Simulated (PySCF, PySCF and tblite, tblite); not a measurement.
# C₆H₁₁N: a path driven as pyramidal inversion, and NMR exchange, part 2 of 2

PySCF and tblite. Atoms count from 0.

## 7. Shieldings, saddle of leg 1: PBE0/pcSseg-1

Job settings and geometry (Å):

```
{"job": {"kind": "nmr", "xc": "PBE0", "basis": "pcSseg-1", "pop": false}, "charge": 0, "multiplicity": 1}
C      2.243287    -0.021952     0.487379
C      1.070853    -0.053766    -0.125138
C      0.364157     1.174637    -0.615585
C     -1.002234     1.273042     0.097123
N     -1.726596     0.054224    -0.066542
C     -1.089222    -1.138803     0.388915
C      0.274529    -1.310254    -0.314970
H      2.783175     0.898411     0.635082
H      2.717719    -0.916600     0.854640
H      0.955103     2.070338    -0.422662
H      0.189856     1.092056    -1.691223
H     -0.815229     1.474360     1.166617
H     -1.582066     2.102480    -0.310865
H     -2.644878     0.040326    -0.455180
H     -0.907790    -1.092356     1.477145
H     -1.729970    -1.998218     0.185260
H      0.802020    -2.173870     0.090785
H      0.097286    -1.474057    -1.380781
```

What it wrote:

```text
coarse grid: 14400 points
cycle   1  E = -289.5038695522  dE =  9.269e-01  |g| = 4.228e-01  |ddm| = 3.759e+00
cycle   2  E = -289.4978632412  dE =  6.006e-03  |g| = 4.703e-01  |ddm| = 8.719e-01
cycle   3  E = -289.5520910729  dE = -5.423e-02  |g| = 5.148e-02  |ddm| = 4.916e-01
cycle   4  E = -289.5524346300  dE = -3.436e-04  |g| = 2.978e-02  |ddm| = 7.157e-02
cycle   5  E = -289.5526275326  dE = -1.929e-04  |g| = 8.024e-03  |ddm| = 3.128e-02
cycle   6  E = -289.5526420141  dE = -1.448e-05  |g| = 3.048e-03  |ddm| = 8.626e-03
cycle   7  E = -289.5526441499  dE = -2.136e-06  |g| = 2.932e-04  |ddm| = 2.812e-03
final grid: 137336 points
cycle   8  E = -289.5947285110  dE = -4.422e-05  |g| = 8.703e-03  |ddm| = 3.463e-02
cycle   9  E = -289.5947190327  dE =  9.478e-06  |g| = 1.080e-02  |ddm| = 1.866e-02
cycle  10  E = -289.5947477227  dE = -2.869e-05  |g| = 1.590e-03  |ddm| = 1.085e-02
cycle  11  E = -289.5947483065  dE = -5.838e-07  |g| = 3.414e-04  |ddm| = 1.523e-03
cycle  12  E = -289.5947483347  dE = -2.819e-08  |g| = 8.062e-05  |ddm| = 3.269e-04
cycle  13  E = -289.5947483359  dE = -1.203e-09  |g| = 3.549e-05  |ddm| = 1.023e-04
cycle  14  E = -289.5947483362  dE = -2.731e-10  |g| = 3.352e-06  |ddm| = 3.914e-05
converged SCF energy = -289.5947483362

GIAO shielding tensors (ppm)
atom      isotropic    diamagn.    paramagn.     s11        s22        s33       span
  0 C       74.801     251.322    -176.521    -22.912    104.991    142.324    165.236
  1 C       28.743     261.674    -232.932    -96.721     15.695    167.255    263.976
  2 C      143.618     245.269    -101.651    139.621    144.324    146.910      7.289
  3 C      136.091     243.605    -107.514    114.824    138.533    154.917     40.093
  4 N      237.178     323.392     -86.214    191.565    258.499    261.470     69.905
  5 C      136.092     243.606    -107.514    114.826    138.535    154.915     40.089
  6 C      143.617     245.270    -101.653    139.620    144.323    146.907      7.288
  7 H       26.744      30.963      -4.220     23.759     25.348     31.125      7.366
  8 H       26.744      30.963      -4.219     23.758     25.348     31.125      7.367
  9 H       29.768      31.273      -1.505     26.046     28.305     34.953      8.906
 10 H       29.650      29.795      -0.144     26.790     27.333     34.828      8.037
 11 H       28.844      29.441      -0.597     23.160     28.591     34.782     11.622
 12 H       28.495      28.882      -0.387     23.783     27.459     34.244     10.460
 13 H       30.449      32.756      -2.307     21.779     27.704     41.863     20.084
 14 H       28.844      29.441      -0.597     23.160     28.591     34.782     11.622
 15 H       28.495      28.883      -0.387     23.784     27.459     34.244     10.460
 16 H       29.768      31.273      -1.505     26.046     28.305     34.952      8.906
 17 H       29.650      29.795      -0.144     26.790     27.333     34.828      8.037
```

Run time: 17 s. Hardware: 1 thread of Arm Neoverse V2, shared host; peak memory 0.88 GiB.

Key values: HOMO -5.72 eV, LUMO 0.58 eV; dipole 1.27 D.

## 8. Shieldings, end: PBE0/pcSseg-1

Job settings and geometry (Å):

```
{"job": {"kind": "nmr", "xc": "PBE0", "basis": "pcSseg-1", "pop": false}, "charge": 0, "multiplicity": 1}
C      2.252655    -0.022616     0.503987
C      1.083030    -0.054165    -0.111134
C      0.377319     1.167464    -0.619460
C     -1.011082     1.249200     0.024400
N     -1.739737     0.031177    -0.272513
C     -1.099410    -1.128617     0.316964
C      0.285184    -1.307437    -0.315220
H      2.793402     0.897204     0.652002
H      2.724871    -0.917527     0.873466
H      0.946173     2.071283    -0.399113
H      0.247588     1.085509    -1.700998
H     -0.890158     1.410949     1.111766
H     -1.566253     2.094937    -0.388950
H     -2.698057     0.106781     0.053283
H     -0.979893    -1.029912     1.412003
H     -1.719059    -2.006213     0.116313
H      0.788243    -2.169856     0.123107
H      0.152497    -1.481036    -1.385470
```

What it wrote:

```text
coarse grid: 14400 points
cycle   1  E = -289.5127756752  dE =  8.915e-01  |g| = 4.165e-01  |ddm| = 3.760e+00
cycle   2  E = -289.5089280993  dE =  3.848e-03  |g| = 4.525e-01  |ddm| = 8.563e-01
cycle   3  E = -289.5595240098  dE = -5.060e-02  |g| = 5.751e-02  |ddm| = 4.740e-01
cycle   4  E = -289.5599827456  dE = -4.587e-04  |g| = 3.017e-02  |ddm| = 7.007e-02
cycle   5  E = -289.5601788196  dE = -1.961e-04  |g| = 8.533e-03  |ddm| = 3.121e-02
cycle   6  E = -289.5601950205  dE = -1.620e-05  |g| = 3.203e-03  |ddm| = 9.035e-03
cycle   7  E = -289.5601973704  dE = -2.350e-06  |g| = 3.663e-04  |ddm| = 3.048e-03
final grid: 137336 points
cycle   8  E = -289.6022646761  dE = -4.689e-05  |g| = 8.965e-03  |ddm| = 3.677e-02
cycle   9  E = -289.6022541204  dE =  1.056e-05  |g| = 1.120e-02  |ddm| = 1.878e-02
cycle  10  E = -289.6022850714  dE = -3.095e-05  |g| = 1.683e-03  |ddm| = 1.111e-02
cycle  11  E = -289.6022857268  dE = -6.554e-07  |g| = 3.591e-04  |ddm| = 1.600e-03
cycle  12  E = -289.6022857580  dE = -3.122e-08  |g| = 7.723e-05  |ddm| = 3.294e-04
cycle  13  E = -289.6022857591  dE = -1.065e-09  |g| = 3.632e-05  |ddm| = 9.981e-05
cycle  14  E = -289.6022857594  dE = -2.887e-10  |g| = 3.682e-06  |ddm| = 3.927e-05
converged SCF energy = -289.6022857594

GIAO shielding tensors (ppm)
atom      isotropic    diamagn.    paramagn.     s11        s22        s33       span
  0 C       74.127     251.362    -177.235    -23.643    103.488    142.537    166.180
  1 C       29.546     261.965    -232.419    -95.423     16.739    167.321    262.743
  2 C      146.450     244.532     -98.081    142.591    144.157    152.602     10.010
  3 C      132.880     246.074    -113.194    114.129    130.333    154.179     40.050
  4 N      206.639     318.149    -111.509    185.740    194.692    239.485     53.745
  5 C      132.862     246.082    -113.220    114.115    130.325    154.147     40.032
  6 C      146.423     244.541     -98.118    142.546    144.132    152.591     10.046
  7 H       26.762      30.886      -4.124     23.756     25.397     31.133      7.377
  8 H       26.762      30.888      -4.126     23.756     25.396     31.135      7.379
  9 H       29.660      31.004      -1.343     25.749     28.359     34.873      9.124
 10 H       29.379      29.278       0.101     26.662     26.929     34.544      7.882
 11 H       29.086      30.525      -1.439     24.290     28.500     34.468     10.177
 12 H       28.515      29.076      -0.561     24.049     27.144     34.353     10.304
 13 H       30.766      31.068      -0.303     21.970     29.191     41.136     19.166
 14 H       29.087      30.528      -1.442     24.290     28.504     34.466     10.175
 15 H       28.514      29.078      -0.564     24.045     27.145     34.351     10.306
 16 H       29.663      31.013      -1.350     25.755     28.362     34.872      9.117
 17 H       29.379      29.281       0.098     26.663     26.929     34.544      7.880
```

Run time: 17 s. Hardware: 1 thread of Arm Neoverse V2, shared host; peak memory 0.82 GiB.

In short: HOMO -6.47 eV, LUMO 0.56 eV; dipole 1.11 D.

## 9. Kinetics and line shapes

Job settings and geometry (Å):

```
{"job": {"smiles": "C=C1CCNCC1", "charge": 0, "mult": 1, "motion": "inversion", "what": "nitrogen in a ring", "atoms": [4], "drives": [{"terms": [["t", [13, 3, 5, 4], 0.3333333333333333], ["t", [3, 5, 13, 4], 0.3333333333333333], ["t", [5, 13, 3, 4], 0.3333333333333333]], "neg": true, "n": 8}], "study": "path", "level": {"kind": "nmr", "xc": "PBE0", "basis": "pcSseg-1"}, "fields": [60, 360, 500], "first": 2, "seed": 933, "kind": "path"}, "charge": 0, "multiplicity": 1}
C      2.247209    -0.029820     0.419597
C      1.045032    -0.053161    -0.131585
C      0.318379     1.178750    -0.583941
C     -1.027602     1.263329     0.164784
N     -1.831582     0.068709     0.017745
C     -1.113277    -1.110676     0.451565
C      0.229075    -1.302705    -0.283745
H      2.798566     0.887333     0.541091
H      2.733016    -0.928469     0.760680
H      0.910089     2.074651    -0.394274
H      0.119964     1.116458    -1.658845
H     -0.834199     1.400778     1.233104
H     -1.606936     2.117833    -0.193140
H     -2.104866    -0.038944    -0.955726
H     -0.921044    -1.003350     1.523543
H     -1.754912    -1.982397     0.302132
H      0.757273    -2.167027     0.119591
H      0.027058    -1.484974    -1.344232
```

What it wrote:

```text
stationary points (kcal/mol above the start)
  n  kind          group   xTB      DFT    lowest mode
  0  minimum      Cs       0.00     0.00     113.9
  1  saddle       Cs       6.66     4.25    -681.4
  2  minimum      Cs       1.65    -0.48     112.5

GFN2-xTB energies: T/K, barrier G, reaction G (kcal/mol), k forward, k back (1/s)
 150.00     5.43     1.37   3.85e+04   3.83e+06
 200.00     5.42     1.36   4.98e+06   1.54e+08
 250.00     5.41     1.36   9.67e+07   1.48e+09
 298.15     5.41     1.35   6.75e+08   6.55e+09
 350.00     5.41     1.34   3.06e+09   2.09e+10
 400.00     5.41     1.33   9.18e+09   4.87e+10
 500.00     5.45     1.31   4.34e+10   1.62e+11

PBE0/pcSseg-1 + D3(BJ) energies: T/K, barrier G, reaction G (kcal/mol), k forward, k back (1/s)
 150.00     3.02    -0.76   1.24e+08   9.87e+06
 200.00     3.01    -0.76   2.13e+09   3.14e+08
 250.00     3.00    -0.77   1.23e+10   2.61e+09
 298.15     3.00    -0.78   3.93e+10   1.05e+10
 350.00     3.00    -0.79   9.77e+10   3.14e+10
 400.00     3.01    -0.80    1.9e+11   6.95e+10
 500.00     3.04    -0.82    4.9e+11   2.15e+11
```

Barriers by level (kcal/mol; entropies in cal/(mol K)). Zero-point and thermal terms come from xTB in every row. ΔG‡ leaves symmetry out; the rate counts one path; effective ΔG‡, where given, is the barrier that would give that rate by Eyring's equation alone:

| level | ΔE‡ | with zero-point | ΔH‡ | ΔS‡ | ΔG‡ (298 K) | ΔE of reaction | k at 298 K (1/s) | effective ΔG‡ |
| --- | --- | --- | --- | --- | --- | --- | --- | --- |
| GFN2-xTB | 6.66 | 5.44 | 5.43 | 0.1 | 5.41 | 1.65 | 6.8e+08 | 5.41 |
| PBE0/pcSseg-1 + D3(BJ) | 4.25 | 3.03 | 3.02 | 0.1 | 3.00 | -0.48 | 3.9e+10 | 3.00 |

Sites that the driver pairs across this motion, and where their lines would merge (no couplings; faster rotations or exchange between molecules can average them sooner):

| nucleus | sites: shielding (ppm) | proton frequency (MHz) | spread (Hz) | coalescence (K) | lines at 298 K |
| --- | --- | --- | --- | --- | --- |
| 1H | H13: 31.55; H13 (end): 30.77 | 500 | 390 | not given | – |
| 13C | C2, C6: 143.6; C2, C6 (end): 146.4 | 500 | 359 | not given | – |
| 1H | H10, H17: 29.85; H10, H17 (end): 29.38 | 500 | 235 | not given | – |
| 13C | C0: 74.9; C0 (end): 74.1 | 500 | 96 | not given | – |
| 13C | C1: 30.3; C1 (end): 29.5 | 500 | 89 | not given | – |
| 13C | C3, C5: 132.2; C3, C5 (end): 132.9 | 500 | 80 | not given | – |
| 15N | N4: 205.3; N4 (end): 206.6 | 500 | 66 | not given | – |
| 1H | H12, H15: 28.42; H12, H15 (end): 28.51 | 500 | 48 | not given | – |

A dash: the driver gave no coalescence for this row (it judged the minor form too scarce).

Rows that set an atom against itself at the end compare its shielding in the two forms.

## 10. Summary of results

The summary covers parts 1 to 2.

| quantity | value |
| --- | --- |
| barrier (PBE0/pcSseg-1 + D3(BJ)) | ΔE‡ 4.2, ΔG‡(298 K) 3.0 kcal/mol |
| barrier (GFN2-xTB) | ΔE‡ 6.7 kcal/mol |
| rate at 298 K | 3.9e+10 s⁻¹ |
| end of the path | -0.5 kcal/mol from the start |

DFT puts the top 4.2 kcal/mol above the start (xTB: 6.7); the rate from the DFT barrier is 3.9e+10 s⁻¹ at 298 K. An error of 1.4 kcal/mol changes that rate tenfold.
